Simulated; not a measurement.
**TiPd: which structure is lowest**

Which of 2 starting structures gives the lowest energy for TiPd? Each is relaxed alike.

Computed with an electronic-structure code (DFT PBE, scalar-relativistic, plane waves, PAW, unless a step's input says otherwise).

### Step 1. The starting structure

The structure is tetragonal, space group P4/mmm (No. 123). Conventional cell: a = 2.892 Å, b = 2.892 Å, c = 3.790 Å, α = 90.00°, β = 90.00°, γ = 90.00°. Ti (site symmetry 4/mmm) is surrounded by 8 Pd at 2.79 Å and 4 Ti at 2.89 Å. Around Pd (site symmetry 4/mmm) lie 8 Ti at 2.79 Å and 4 Pd at 2.89 Å.

Structure file:

```
Ti Pd
1.0
     2.89179    0.00000    0.00000
     0.00000    2.89179    0.00000
     0.00000    0.00000    3.79031
Ti Pd
1 1
Cartesian
  1.4459 1.4459 1.8952
  0.0000 0.0000 0.0000
```

This is candidate A: CuAu (L1_0) type (P4/mmm, No. 123).

### Step 2. A first look at the start (candidate A)

input.yaml reads:

```yaml
crystal:
  lattice:
    - [2.8917923224, 0.0, 0.0]
    - [0.0, 2.8917923224, 0.0]
    - [0.0, 0.0, 3.7903135083]
  atoms:
    - { symbol: Ti, position: [0.5, 0.5, 0.5] }
    - { symbol: Pd, position: [0.0, 0.0, 0.0] }
basis:
  ecutwfc: 420
kpoints:
  mp_grid: { grid: [6, 6, 6] }
hamiltonian:
  xc: pbe
scf:
  occupations: { method: gaussian, width: 0.1 }
  lower_state_search: "off"
output:
  forces: true
  stress: true
  eigenvalues: true
```

The run is started by

```
dft run input.yaml --threads 1 --pin off --max-ram 2560MiB --backend cpu --events-out ev --progress --plain --runs-dir out
```

The program printed, shortened:

```text
[...]
SCF converged after 6 iterations
Free energy (F): -9473.540075 eV
[...]
E sigma→0 (E₀):  -9473.530416 eV
Entropy (-TS):   -0.019318 eV (-9.659 meV/atom)
Fermi energy:    17.084230 eV
[...]
--- Forces (eV/Å), atoms counted from 1 ---
  atom   1  Ti     0.00000000     0.00000000     0.00000000
  atom   2  Pd    -0.00000000    -0.00000000     0.00000000
[...]
--- Stress (GPa, compression-positive) ---
       -1.517607       0.000000       0.000000
        0.000000      -1.517607       0.000000
        0.000000       0.000000      -1.655933
  P = ⅓ Tr σ = -1.5637 GPa (-15.637 kbar)
--- Band table (eV; the first three rows and the last of 40) ---
  k-point 0: bands = ["-67.9997", "-40.0899", "-33.7657", "-33.6157", "-33.6157", "-16.3815", "-16.1165", "-16.1165", "9.8836", "11.8955", "12.0932", "14.1212", "14.1212", "15.0543", "16.7240", "17.7834", "19.5700", "19.5700", "19.7714"]
[...]
```

It took 1.7 s on 1 thread of Intel Xeon 6975P-C (Granite Rapids), shared host; peak memory 0.33 GiB.

The probe gives pressure -1.6 GPa, largest force 0.00 eV/Å, gap on this mesh none (metal). The gap decides the next run's mesh: 20×20×14 points.

### Step 3. Relaxing cell and atoms (candidate A)

input.yaml, as its differences from that of step 2:

```diff
@@ -11,3 +11,3 @@
 kpoints:
-  mp_grid: { grid: [6, 6, 6] }
+  mp_grid: { grid: [20, 20, 14] }
 hamiltonian:
@@ -16,3 +16,2 @@
   occupations: { method: gaussian, width: 0.1 }
-  lower_state_search: "off"
 output:
@@ -21 +20,6 @@
   eigenvalues: true
+relax:
+  adjacent_minimum: "off"
+  f_tol: 0.01
+  max_steps: 80
+  cell: { stress_tol: 0.05 }
```

The run is started by

```
dft run input.yaml --threads 1 --pin off --max-ram 2560MiB --backend cpu --events-out ev --progress --plain --runs-dir out
```

The program printed:

```text
Warning: RAYON_NUM_THREADS=1 ignored (pool sized by the plan → 1); use --threads N
Engine: dft, x86_64-unknown-linux-gnu
Pseudopotentials: kind: paw
Pseudopotential: Ti, paw, valence charge 12, recommended cutoff 420 eV (normal), Ti.paw
Pseudopotential: Pd, paw, valence charge 18, recommended cutoff 420 eV (normal), Pd.paw
Functional definition: PBE
  parameter kappa = 0.804
  parameter beta = 0.06672455060314922
  exchange = pbe_x(kappa = kappa, mu = beta*pi^2/3)
  correlation = pbe_c(beta = beta)
Crystal: 2 atoms, lattice volume = 31.696 Å³
Basis set: ecut = 420 eV, 625 PW (Γ), exchange–correlation on 40×40×54 points (8 copies of the dense FFT grid, shifted against one another)
Bands: 19, of which v1, the nominal top of the filled ones, is band 15 counted from 1 (14 counted from 0)
Symmetry: 16 space group operations
Space group: P4/mmm (ITA 123), of the structure as read, at distance tolerance 3.2e-5 Å
k-points: 528 of 5600
Non-local potential: Ti, projectors of the file, l = 0: 3, l = 1: 2, l = 2: 3, l = 3: 1
Non-local potential: Pd, projectors of the file, l = 0: 2, l = 1: 2, l = 2: 2, l = 3: 1
PAW form: soft (Blöchl's): semilocal exchange-correlation on the pseudo side does not see the compensation charge
PAW one-centre angular grid: Ti, 590 points (default); XC on 64 Gauss nodes
PAW one-centre angular grid: Pd, 590 points (default); XC on 64 Gauss nodes
Initial density: superposition of atomic densities (neutral atoms: chi_scale 0, normalization atom), corrected by the library's trained network
Initial wavefunctions: pseudopotential atomic-orbital guess
Functional: x = pbe(κ = 0.804, μ = 0.2195149727645171), c = pbe(β = 0.06672455060314922)
SCF iter   1: F=—  HF=-9473.574441 eV  |F-HF|=—  |Δ(HF+E_count)|=         —  Δρ=4.27e-3  dr2=5.22e-3  ethr=1.77e-3  ⟨swp⟩=4.7  Hψ=40706  notcnv=0
preconditioner: auto → none  [metal: Δε(μ)=0.002 eV  Ē_g=4.701 eV  σ=0.100 eV  W_gap=0.01  n_scr=6 (ndim 8)  ℏωp=24.7 eV  f_vac=0.000  D(μ)=2.78/eV (n_scr^D=36)  sad-step TF]
SCF iter   2: F=—  HF=-9473.574696 eV  |F-HF|=—  |Δ(HF+E_count)|=   2.55e-4  Δρ=2.56e-3  dr2=2.34e-3  ethr=1.74e-5  ⟨swp⟩=1.6  Hψ=15356  notcnv=0
SCF iter   3: F=—  HF=-9473.574371 eV  |F-HF|=—  |Δ(HF+E_count)|=   3.25e-4  Δρ=2.66e-4  dr2=1.55e-5  ethr=7.80e-6  ⟨swp⟩=1.9  Hψ=10955  notcnv=0
SCF iter   4: F=—  HF=-9473.574400 eV  |F-HF|=—  |Δ(HF+E_count)|=   2.84e-5  Δρ=8.52e-5  dr2=1.61e-6  ethr=5.18e-8  ⟨swp⟩=2.1  Hψ=14972  notcnv=0
SCF iter   5: F=—  HF=-9473.574399 eV  |F-HF|=—  |Δ(HF+E_count)|=   1.79e-7  Δρ=3.75e-5  dr2=3.89e-7  ethr=5.37e-9  ⟨swp⟩=2.1  Hψ=16927  notcnv=0
SCF iter   6: F=-9473.574399 eV  HF=-9473.574399 eV  |F-HF|=8.33e-9  |Δ(HF+E_count)|=   7.89e-8  Δρ=6.33e-6  dr2=1.00e-8  ethr=3.33e-10  ⟨swp⟩=4.2  Hψ=31393  notcnv=0
SCF 1 converged in 6 iterations: F = -9473.574399 eV  dr2 = 1.00e-8
relax step   1: F+E_penalty+E_count = -9473.57439934 eV  Δ(F+E_penalty+E_count) = +0.000e0 eV  max|allowed force component| = 2.554e-29 eV/Å  Δτ_max = 0.0000 Å  P = -1.761 GPa  Ω = 31.696 Å³  (6 SCF iters, dr2 threshold 1.00e-7 eV, accepted)
Crystal: 2 atoms, lattice volume = 30.919 Å³
Basis set: ecut = 420 eV, 617 PW (Γ), exchange–correlation on 40×40×54 points (8 copies of the dense FFT grid, shifted against one another)
Initial density: handed on by an earlier stage of this run
Initial wavefunctions: those handed on with the density
iter 1 solved again at ethr=3.62e-4 eV; its pass at ethr=3.10e-3 eV (dr2=1.09e-1 eV) is discarded
SCF iter   1: F=—  HF=-9473.598085 eV  |F-HF|=—  |Δ(HF+E_count)|=         —  Δρ=1.39e-2  dr2=1.08e-1  ethr=3.62e-4  ⟨swp⟩=1.0  Hψ=59330  notcnv=0
preconditioner: auto → none  [metal: Δε(μ)=0.003 eV  Ē_g=4.758 eV  σ=0.100 eV  W_gap=0.02  n_scr=6 (ndim 8)  ℏωp=25.0 eV  f_vac=0.000  D(μ)=2.43/eV (n_scr^D=28)]
SCF iter   2: F=—  HF=-9473.586535 eV  |F-HF|=—  |Δ(HF+E_count)|=   1.16e-2  Δρ=4.37e-3  dr2=1.08e-2  ethr=3.61e-4  ⟨swp⟩=1.0  Hψ=10041  notcnv=0
SCF iter   3: F=—  HF=-9473.585175 eV  |F-HF|=—  |Δ(HF+E_count)|=   1.36e-3  Δρ=1.28e-3  dr2=8.80e-4  ethr=3.59e-5  ⟨swp⟩=1.7  Hψ=10653  notcnv=0
SCF iter   4: F=—  HF=-9473.585077 eV  |F-HF|=—  |Δ(HF+E_count)|=   9.78e-5  Δρ=2.62e-4  dr2=8.86e-6  ethr=2.93e-6  ⟨swp⟩=2.0  Hψ=11473  notcnv=0
SCF iter   5: F=—  HF=-9473.585079 eV  |F-HF|=—  |Δ(HF+E_count)|=   1.34e-6  Δρ=7.22e-5  dr2=6.73e-7  ethr=2.95e-8  ⟨swp⟩=2.1  Hψ=15546  notcnv=0
SCF iter   6: F=-9473.585079 eV  HF=-9473.585079 eV  |F-HF|=5.14e-9  |Δ(HF+E_count)|=   1.02e-7  Δρ=8.21e-6  dr2=1.39e-8  ethr=6.67e-10  ⟨swp⟩=4.9  Hψ=38078  notcnv=0
the search or the solves at the SCF's close seem to have found levels that the self-consistency loop had missed (the run counts 1). By its estimate they hold under 1e-12 electrons; where the run keeps them, the occupations were computed again with them
SCF 2 converged in 6 iterations: F = -9473.585079 eV  dr2 = 1.39e-8
relax step   2: F+E_penalty+E_count = -9473.58507885 eV  Δ(F+E_penalty+E_count) = -1.068e-2 eV  max|allowed force component| = 5.088e-29 eV/Å  Δτ_max = 0.0000 Å  P = +1.634 GPa  Ω = 30.919 Å³  energy of the carried Pulay correction = +2.017e-4 eV  (6 SCF iters, dr2 threshold 2.00e-7 eV, accepted)
Crystal: 2 atoms, lattice volume = 31.165 Å³
iter 1 solved again at ethr=2.83e-5 eV; its pass at ethr=3.10e-3 eV (dr2=8.49e-3 eV) is discarded
SCF iter   1: F=—  HF=-9473.588113 eV  |F-HF|=—  |Δ(HF+E_count)|=         —  Δρ=3.84e-3  dr2=8.76e-3  ethr=2.83e-5  ⟨swp⟩=1.4  Hψ=49596  notcnv=0
preconditioner: auto → none  [metal: Δε(μ)=0.004 eV  Ē_g=4.856 eV  σ=0.100 eV  W_gap=0.02  n_scr=6 (ndim 8)  ℏωp=24.9 eV  f_vac=0.000  D(μ)=2.46/eV (n_scr^D=28)]
SCF iter   2: F=—  HF=-9473.587221 eV  |F-HF|=—  |Δ(HF+E_count)|=   8.92e-4  Δρ=1.23e-3  dr2=8.64e-4  ethr=2.83e-5  ⟨swp⟩=1.0  Hψ=10049  notcnv=0
SCF iter   3: F=—  HF=-9473.587095 eV  |F-HF|=—  |Δ(HF+E_count)|=   1.25e-4  Δρ=4.15e-4  dr2=7.35e-5  ethr=2.88e-6  ⟨swp⟩=1.8  Hψ=10812  notcnv=0
SCF iter   4: F=—  HF=-9473.587084 eV  |F-HF|=—  |Δ(HF+E_count)|=   1.12e-5  Δρ=1.03e-4  dr2=9.58e-7  ethr=2.45e-7  ⟨swp⟩=2.1  Hψ=12310  notcnv=0
iter 5 did not close the SCF: its close was put off for the readings that it lacked (scf_convergence_deferred on its scf_iter line)
SCF iter   5: F=-9473.587084 eV  HF=-9473.587084 eV  |F-HF|=1.66e-8  |Δ(HF+E_count)|=   9.16e-8  Δρ=1.43e-5  dr2=3.67e-8  ethr=3.19e-9  ⟨swp⟩=2.4  Hψ=17179  notcnv=0
SCF iter   6: F=-9473.587084 eV  HF=-9473.587084 eV  |F-HF|=2.16e-10  |Δ(HF+E_count)|=   2.77e-9  Δρ=1.87e-6  dr2=5.04e-10  ethr=1.22e-10  ⟨swp⟩=2.0  Hψ=30680  notcnv=0
the search or the solves at the SCF's close seem to have found levels that the self-consistency loop had missed (the run counts 1). By its estimate they hold under 1e-12 electrons; where the run keeps them, the occupations were computed again with them
SCF 3 converged in 6 iterations: F = -9473.587084 eV  dr2 = 5.04e-10
relax step   3: F+E_penalty+E_count = -9473.58708428 eV  Δ(F+E_penalty+E_count) = -2.005e-3 eV  max|allowed force component| = 1.134e-29 eV/Å  Δτ_max = 0.0000 Å  P = +0.277 GPa  Ω = 31.165 Å³  energy of the carried Pulay correction = +1.327e-4 eV  (6 SCF iters, dr2 threshold 2.00e-7 eV, accepted)
Crystal: 2 atoms, lattice volume = 31.214 Å³
iter 1 solved again at ethr=1.09e-6 eV; its pass at ethr=3.10e-3 eV (dr2=3.27e-4 eV) is discarded
SCF iter   1: F=—  HF=-9473.587184 eV  |F-HF|=—  |Δ(HF+E_count)|=         —  Δρ=7.61e-4  dr2=3.37e-4  ethr=1.09e-6  ⟨swp⟩=2.0  Hψ=49168  notcnv=0
preconditioner: auto → none  [metal: Δε(μ)=0.003 eV  Ē_g=4.819 eV  σ=0.100 eV  W_gap=0.02  n_scr=6 (ndim 8)  ℏωp=24.9 eV  f_vac=0.000  D(μ)=2.45/eV (n_scr^D=28)]
SCF iter   2: F=—  HF=-9473.587153 eV  |F-HF|=—  |Δ(HF+E_count)|=   3.06e-5  Δρ=2.43e-4  dr2=3.17e-5  ethr=1.09e-6  ⟨swp⟩=1.0  Hψ=10056  notcnv=0
SCF iter   3: F=—  HF=-9473.587142 eV  |F-HF|=—  |Δ(HF+E_count)|=   1.16e-5  Δρ=1.10e-4  dr2=5.11e-6  ethr=1.06e-7  ⟨swp⟩=2.5  Hψ=13463  notcnv=0
iter 4 did not close the SCF: its close was put off for the readings that it lacked (scf_convergence_deferred on its scf_iter line)
SCF iter   4: F=-9473.587141 eV  HF=-9473.587141 eV  |F-HF|=3.09e-9  |Δ(HF+E_count)|=   6.89e-7  Δρ=2.35e-5  dr2=5.00e-8  ethr=1.70e-8  ⟨swp⟩=2.2  Hψ=13005  notcnv=0
iter 5 did not close the SCF: its close was put off for the readings that it lacked (scf_convergence_deferred on its scf_iter line)
SCF iter   5: F=-9473.587141 eV  HF=-9473.587141 eV  |F-HF|=5.57e-9  |Δ(HF+E_count)|=   1.48e-9  Δρ=4.19e-6  dr2=6.08e-9  ethr=1.67e-10  ⟨swp⟩=1.9  Hψ=15698  notcnv=0
SCF iter   6: F=-9473.587141 eV  HF=-9473.587141 eV  |F-HF|=2.91e-11  |Δ(HF+E_count)|=  8.55e-10  Δρ=5.60e-7  dr2=4.87e-11  ethr=2.03e-11  ⟨swp⟩=1.9  Hψ=25184  notcnv=0
SCF 4 converged in 6 iterations: F = -9473.587141 eV  dr2 = 4.87e-11
relax step   4: F+E_penalty+E_count = -9473.58714116 eV  Δ(F+E_penalty+E_count) = -5.688e-5 eV  max|allowed force component| = 1.134e-29 eV/Å  Δτ_max = 0.0000 Å  P = +0.011 GPa  Ω = 31.214 Å³  energy of the carried Pulay correction = +1.190e-4 eV  (6 SCF iters, dr2 threshold 2.00e-7 eV, accepted)
Initial wavefunctions: pseudopotential atomic-orbital guess (no wavefunctions were taken with the density)
iter 1 solved again at ethr=3.14e-8 eV; its pass at ethr=3.10e-3 eV (dr2=9.41e-6 eV) is discarded
SCF iter   1: F=—  HF=-9473.586953 eV  |F-HF|=—  |Δ(HF+E_count)|=         —  Δρ=2.20e-4  dr2=5.37e-7  ethr=3.14e-8  ⟨swp⟩=3.0  Hψ=66008  notcnv=0
preconditioner: auto → none  [metal: Δε(μ)=0.003 eV  Ē_g=4.813 eV  σ=0.100 eV  W_gap=0.02  n_scr=6 (ndim 8)  ℏωp=24.9 eV  f_vac=0.000  D(μ)=2.45/eV (n_scr^D=28)]
SCF iter   2: F=—  HF=-9473.586977 eV  |F-HF|=—  |Δ(HF+E_count)|=   2.42e-5  Δρ=1.08e-4  dr2=1.09e-7  ethr=1.79e-9  ⟨swp⟩=2.3  Hψ=17446  notcnv=0
SCF iter   3: F=—  HF=-9473.586987 eV  |F-HF|=—  |Δ(HF+E_count)|=   9.29e-6  Δρ=1.16e-5  dr2=5.10e-9  ethr=3.65e-10  ⟨swp⟩=2.1  Hψ=12949  notcnv=0
SCF iter   4: F=—  HF=-9473.586987 eV  |F-HF|=—  |Δ(HF+E_count)|=   9.31e-8  Δρ=2.59e-6  dr2=2.85e-10  ethr=1.70e-11  ⟨swp⟩=2.0  Hψ=16405  notcnv=0
iter 5 did not close the SCF: its close was put off for the readings that it lacked (scf_convergence_deferred on its scf_iter line)
SCF iter   5: F=-9473.586987 eV  HF=-9473.586987 eV  |F-HF|=8.55e-11  |Δ(HF+E_count)|=   4.23e-9  Δρ=3.91e-7  dr2=9.31e-12  ethr=1.00e-12  ⟨swp⟩=2.1  Hψ=14426  notcnv=0
SCF iter   6: F=-9473.586987 eV  HF=-9473.586987 eV  |F-HF|=1.82e-12  |Δ(HF+E_count)|=  8.91e-11  Δρ=6.16e-8  dr2=4.89e-13  ethr=1.00e-12  ⟨swp⟩=3.4  Hψ=38455  notcnv=0
SCF 5 converged in 6 iterations: F = -9473.586987 eV  dr2 = 4.89e-13
relax step   5: F+E_penalty+E_count = -9473.58698678 eV  Δ(F+E_penalty+E_count) = +1.544e-4 eV  max|allowed force component| = 6.508e-30 eV/Å  Δτ_max = 0.0000 Å  P = +0.019 GPa  Ω = 31.214 Å³  stress off target by 2.40e-2 GPa  SCF on the basis re-selected at this cell (its energy is not comparable with the rows above)  (6 SCF iters)
basis re-selected at this cell: Δ(F+E_penalty+E_count) = +1.544e-4 eV, ΔP = +0.008 GPa vs the last step (what re-selecting the basis moved, of the pressure what is left beyond the Pulay correction that the steps carried, after the strain that the cell walked since its last selection, with what the two solves' SCF thresholds leave and, on support functions, any second-order correction that the steps lacked; it is no measure of the basis error at this ecutwfc). This SCF's stress stands 2.40e-2 GPa from its target on what of the cell is left free (relax.cell.stress_tol is 5.00e-2 GPa) and its largest allowed force component is 6.51e-30 eV/Å (relax.f_tol is 1.00e-2 eV/Å): within both
SCF converged after 6 iterations
Free energy (F): -9473.586987 eV
Harris-Foulkes:  -9473.586987 eV  (|F-HF|=1.82e-12)
Internal energy: -9473.574727 eV  (E = F + TS)
E sigma→0 (E₀):  -9473.580857 eV
Entropy (-TS):   -0.012260 eV (-6.130 meV/atom)
Fermi energy:    17.307029 eV
--- Per-component energies (eV) ---
  E_band       = -312.757569
  E_kinetic    = 786.223651
  E_local      = -2709.255942  (includes V_loc(G=0)·N_el)
  E_nonlocal   = 222.769625
  E_hartree    = 1110.812137
  E_xc         = -267.327945
  E_vxc        = -335.160127  (∫ρ·V_xc dr)
  E_paw        = -4796.707614  (= ΣΔE_a)
  E_vpaw       = -498.959357  (= ΣTr[D̂ρ^β])
  E_aug_tail   = 0.000322  (compensation charges beyond the density's cutoff)
  E_ewald      = -3820.088961
  E_smearing   = -0.012260  (= −TS)
  E_closure    = 0.000000  (closes the sum)
  Σ components = -9473.586987   (vs F -9473.586987, Δ=0.00e0)
--- Forces (eV/Å), atoms counted from 1 ---
  atom   1  Ti     0.00000000     0.00000000     0.00000000
  atom   2  Pd     0.00000000    -0.00000000     0.00000000
  max |Σ_I F_I| component: 1.22e-29 eV/Å
--- Stress (GPa, compression-positive) ---
        0.023999       0.000000       0.000000
        0.000000       0.023999       0.000000
        0.000000       0.000000       0.008479
  P = ⅓ Tr σ = 0.0188 GPa (0.188 kbar)
--- Band table (eV; the first three rows and the last of 528) ---
  k-point 0: bands = ["-67.7447", "-39.7436", "-33.4990", "-33.3490", "-33.3490", "-16.0556", "-15.7253", "-15.7253", "10.1263", "12.1069", "12.2799", "14.4600", "14.4600", "15.4730", "16.8672", "17.9483", "19.9578", "19.9578", "20.2430"]
  k-point 1: bands = ["-67.7447", "-39.7437", "-33.4988", "-33.3490", "-33.3490", "-16.0572", "-15.7253", "-15.7253", "10.1873", "12.1339", "12.2931", "14.4715", "14.4715", "15.4761", "16.8386", "17.8736", "19.9046", "19.9046", "20.2351"]
  k-point 2: bands = ["-67.7447", "-39.7440", "-33.4984", "-33.3489", "-33.3489", "-16.0616", "-15.7256", "-15.7256", "10.3668", "12.2130", "12.3310", "14.5043", "14.5043", "15.4848", "16.7582", "17.6297", "19.7574", "19.7585", "19.7585"]
  k-point 527: bands = ["-67.7206", "-39.6352", "-33.4899", "-33.4899", "-33.4707", "-16.1159", "-16.1159", "-15.9816", "12.4137", "13.1934", "13.1934", "14.9610", "15.2011", "16.2938", "16.2938", "16.4149", "19.3230", "21.0225", "25.6764"]
--- Relaxed structure (4 steps of the walk, 4 accepted, 1 SCFs on fresh bases) ---
  F+E_penalty+E_count = -9473.58698678 eV   max|allowed force component| = 6.508e-30 eV/Å   (the final SCF, on the basis selected at the relaxed cell)
  cell:  # Å, volume = 31.2135 Å³
    - [2.8357771716985685, 7.011829508990365e-34, 0.0]
    - [7.011829508990365e-34, 2.8357771716985685, 0.0]
    - [0.0, 0.0, 3.8814909473388433]
  atoms:
    - { symbol: Ti, position: [0.5, 0.5, 0.49999999999999994] }
    - { symbol: Pd, position: [2.3313206652546935e-34, 0.0, 0.0] }
```

Run time: 80 s. Hardware: 1 thread of Intel Xeon 6975P-C (Granite Rapids), shared host; peak memory 0.59 GiB.

Step by step:

| step | E - E(step 1) (eV/cell) | largest force component (eV/Å) | pressure (GPa) | volume (Å³) |
| --- | --- | --- | --- | --- |
| 1 | 0.0000 | 0.0000 | -1.76 | 31.70 |
| 2 | -0.0107 | 0.0000 | 1.63 | 30.92 |
| 3 | -0.0127 | 0.0000 | 0.28 | 31.16 |
| 4 | -0.0127 | 0.0000 | 0.01 | 31.21 |
| 5 | -0.0126 | 0.0000 | 0.02 | 31.21 |

Step 1 is the start. Step 5 repeats the geometry before it on a plane-wave basis chosen anew for that cell, so its energy need not be comparable with the rows above.

|  | before | after | change |
| --- | --- | --- | --- |
| a (Å) | 2.892 | 2.836 | -1.9 % |
| b (Å) | 2.892 | 2.836 | -1.9 % |
| c (Å) | 3.790 | 3.881 | +2.4 % |
| volume (Å³/atom) | 15.85 | 15.61 | -1.5 % |
| shortest distance (Å) | 2.788 | 2.791 | +0.1 % |
| space group (0.01 Å) | P4/mmm | P4/mmm | same |

Forces and stress were held to the start's 16 operations: a distortion of lower symmetry was not tested.

### Step 4. Changed: dispersion d3bjatm, preconditioner kerker, chi_scale 0.0

input.yaml, as its differences from that of step 3:

```diff
@@ -14,8 +14,11 @@
   xc: pbe
+  dispersion: d3bjatm
 scf:
   occupations: { method: gaussian, width: 0.1 }
+  mixing: { preconditioner: kerker }
+  initial_density: { chi_scale: 0.0 }
 output:
   forces: true
+  eigenvalues: true
   stress: true
-  eigenvalues: true
 relax:
```

The run is started by

```
dft run input.yaml --threads 1 --pin off --max-ram 2560MiB --backend cpu --events-out ev --progress --plain --runs-dir out
```

The program printed, shortened:

```text
Warning: RAYON_NUM_THREADS=1 ignored (pool sized by the plan → 1); use --threads N
[...]
Pseudopotentials: kind: paw
Pseudopotential: Ti, paw, valence charge 12, recommended cutoff 420 eV (normal), Ti.paw
Pseudopotential: Pd, paw, valence charge 18, recommended cutoff 420 eV (normal), Pd.paw
Functional definition: PBE
[...]
Crystal: 2 atoms, lattice volume = 31.696 Å³
[...]
--- Relaxed structure (5 steps of the walk, 5 accepted, 1 SCFs on fresh bases) ---
  F+E_penalty+E_count = -9474.73810678 eV   max|allowed force component| = 2.958e-30 eV/Å   (the final SCF, on the basis selected at the relaxed cell)
  cell:  # Å, volume = 30.1993 Å³
    - [2.7995637770993196, 8.139221704553522e-34, 0.0]
    - [8.139221704553522e-34, 2.7995637770993196, 0.0]
    - [0.0, 0.0, 3.8531573139716953]
  atoms:
    - { symbol: Ti, position: [0.5, 0.5, 0.5] }
    - { symbol: Pd, position: [1.2487475735218334e-34, 2.497495147043667e-35, 0.0] }
```

Wall time 95 s (1 thread of Intel Xeon 6975P-C (Granite Rapids), shared host); peak memory 0.57 GiB.

```csv
run,ending,energy change,pressure (GPa),gap (eV),force (eV/Å),cycles,time
step 3,converged,0,0.0,0.00,0.00,-,80 s
variant,converged,-575.6 meV/atom (offset of the dispersion model),0.0,0.00,0.00,-,95 s
```

Changing the dispersion term, mixing and start moves the energy by -575.6 meV/atom, and the final volume goes from 31.21 to 30.20 Å³. The dispersion term adds attraction between atoms.

### Step 5. Candidate B: litharge type (P4/nmm, No. 129)

Symmetry: P4/nmm, No. 129, tetragonal system. The conventional cell has a = 3.685 Å, b = 3.685 Å, c = 4.657 Å, α = 90.00°, β = 90.00°, γ = 90.00°. Ti (site symmetry 4mm) is surrounded by 4 Pd at 2.14 Å. Pd (site symmetry -4m2) has 4 Ti at 2.14 Å as nearest neighbours.

```cif
data_structure
_symmetry_space_group_name_H-M 'P 1'
_symmetry_Int_Tables_number 1
_cell_length_a 3.6854
_cell_length_b 3.6854
_cell_length_c 4.6568
_cell_angle_alpha 90.000
_cell_angle_beta 90.000
_cell_angle_gamma 90.000
_cell_volume 63.25
loop_
_atom_site_label
_atom_site_type_symbol
_atom_site_fract_x
_atom_site_fract_y
_atom_site_fract_z
_atom_site_occupancy
Ti1 Ti 0.00000 0.50000 0.23510 1
Ti2 Ti 0.50000 0.00000 0.76490 1
Pd1 Pd 0.00000 0.00000 0.00000 1
Pd2 Pd 0.50000 0.50000 0.00000 1
```

[end of part 1 of 3]
